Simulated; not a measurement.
# ZnCd3O: a trial structure relaxed, part 2 of 2

The task: take a trial cell of ZnCd3O to zero force and stress.

DFT PBE, scalar-relativistic, plane waves, PAW.

### 5 Final relaxation

The end of the coarse run is made exact in the group found at a tolerance of 0.06 Å and reduced to its primitive cell.

File input.yaml:

```yaml
crystal:
  lattice:
    - [5.0205009691, 0.0, 0.0]
    - [0.0, 5.0205009691, 0.0]
    - [0.0, 0.0, 5.0205009691]
  atoms:
    - { symbol: Zn, position: [0.0, 0.0, 0.0] }
    - { symbol: Cd, position: [0.0, 0.0, 0.5] }
    - { symbol: Cd, position: [0.5, 0.0, 0.0] }
    - { symbol: Cd, position: [0.0, 0.5, 0.0] }
    - { symbol: O, position: [0.5, 0.5, 0.5], spin: 1.09 }
basis:
  ecutwfc: 420
kpoints:
  mp_grid: { grid: [8, 8, 8] }
hamiltonian:
  xc: pbe
scf:
  occupations: { method: gaussian, width: 0.1 }
output:
  forces: true
  stress: true
  eigenvalues: true
  populations: true
magnetization:
  spin_polarized: true
relax:
  adjacent_minimum: "off"
  f_tol: 0.01
  max_steps: 80
  cell: { stress_tol: 0.05 }
```

On the command line:

```
dft run input.yaml --threads 1 --pin off --max-ram 2560MiB --backend cpu --events-out ev --progress --plain --runs-dir out
```

The program printed (excerpt; [...] marks lines left out):

```text
Warning: RAYON_NUM_THREADS=1 ignored (pool sized by the plan → 1); use --threads N
[...]
Pseudopotentials: kind: paw
Pseudopotential: Zn, paw, valence charge 12, recommended cutoff 420 eV (normal), Zn.paw
Pseudopotential: Cd, paw, valence charge 20, recommended cutoff 420 eV (normal), Cd.paw
Pseudopotential: O, paw, valence charge 6, recommended cutoff 420 eV (normal), O.paw
Functional definition: PBE
[...]
Crystal: 5 atoms, lattice volume = 126.544 Å³
Basis set: ecut = 420 eV, 2517 PW (Γ), exchange–correlation on 72×72×72 points (8 copies of the dense FFT grid, shifted against one another)
Bands: 48, of which v1, the nominal top of the filled ones, is band 39 counted from 1 (38 counted from 0)
Symmetry: 48 space group operations
Space group: Pm-3m (ITA 221), of the structure as read, at distance tolerance 5.0e-5 Å
[...]
  F+E_penalty+E_count = -28644.80203429 eV   max|allowed force component| = 4.759e-30 eV/Å   (the final SCF, on the basis selected at the relaxed cell)
  cell:  # Å, volume = 129.1339 Å³
    - [5.054522539126218, -2.8888949165808538e-34, -1.925929944387236e-34]
    - [-2.8888949165808538e-34, 5.054522539126218, -3.209883240645393e-35]
    - [1.2839532962581572e-34, -3.209883240645393e-35, 5.054522539126218]
  atoms:
    - { symbol: Zn, position: [-1.6483375383658035e-37, -1.0988916952442674e-37, 9.989924538696727e-39] }
    - { symbol: Cd, position: [-1.8980856528508015e-37, 3.995969804576617e-38, 0.5] }
    - { symbol: Cd, position: [0.5, 3.995969799924737e-38, -1.3985894301260056e-37] }
    - { symbol: Cd, position: [9.989924639876741e-39, 0.5, -8.990932052263676e-38] }
    - { symbol: O, position: [0.5, 0.5, 0.5] }
--- Löwdin populations: 5 sites ---
  site symbol       q [e]    m [muB]
     0     Zn     11.4524     0.0122
     1     Cd     19.5175     0.0387
     2     Cd     19.5175     0.0387
     3     Cd     19.5175     0.0387
     4      O      6.7305     1.1174
  spilling = 0.016212 (of n_electrons = 78.000000)
```

It took 2.6 min on 1 thread of Intel Xeon at 2.70GHz, shared host; peak memory 0.64 GiB.

Step by step:

```
step  energy from step 1 (eV/cell)  largest force component (eV/Å)  pressure (GPa)  volume (Å³)
   1                        0.0000                          0.0000            0.64       126.54
   2                       -0.0030                          0.0000            0.19       128.34
   3                       -0.0028                          0.0000            0.01       129.13
   4                       -0.0054                          0.0000            0.03       129.13
```

Step 1 is the start. Step 4 repeats the geometry before it on a plane-wave basis chosen anew for that cell, so its energy need not be comparable with the rows above.

|  | before | after | change |
| --- | --- | --- | --- |
| a (Å) | 5.021 | 5.055 | +0.7 % |
| b (Å) | 5.021 | 5.055 | +0.7 % |
| c (Å) | 5.021 | 5.055 | +0.7 % |
| volume (Å³/atom) | 25.31 | 25.83 | +2.0 % |
| shortest distance (Å) | 2.510 | 2.527 | +0.7 % |
| space group (0.01 Å) | Pm-3m | Pm-3m | same |

The run keeps the 48 symmetry operations of the start, so it could not have lowered the symmetry.

Per atom:

```
atom  moment in the atom's sphere (μB)  Löwdin electrons
 Zn1                              0.03             11.45
 Cd2                              0.02             19.52
 Cd3                              0.02             19.52
 Cd4                              0.02             19.52
  O5                              1.12              6.73
```

The Löwdin counts miss 1.26 of the 78 electrons, which the atomic orbitals do not span, so they are no charges.

### 6 Summary of results

What follows sums up all 2 parts. Changes of volume or cell count from the first structure of part 1.

```
                                                              quantity                                                                      value
                                symmetry at the end (tolerance 0.05 Å)                                                space group Pm-3m (No. 221)
                                                     conventional cell  a = 5.055 Å, b = 5.055 Å, c = 5.055 Å, α = 90.00°, β = 90.00°, γ = 90.00°
                                                                volume                                                              25.83 Å³/atom
energy over the elements (uncorrected; H, N, O, F and Cl as molecules)                                                              +0.51 eV/atom
                                                       gap on the mesh                                                               none (metal)
                                                          total moment                                                               1.22 μB/cell
```

**Reading.** The space group Pm-3m (No. 221) is kept, and the volume per atom grows by 51.6 % from the first guess. With a positive formation energy it can't be a ground state. No finished test with a distortion of lower symmetry is shown, so the end may be a saddle point. Other magnetic orders were not searched.
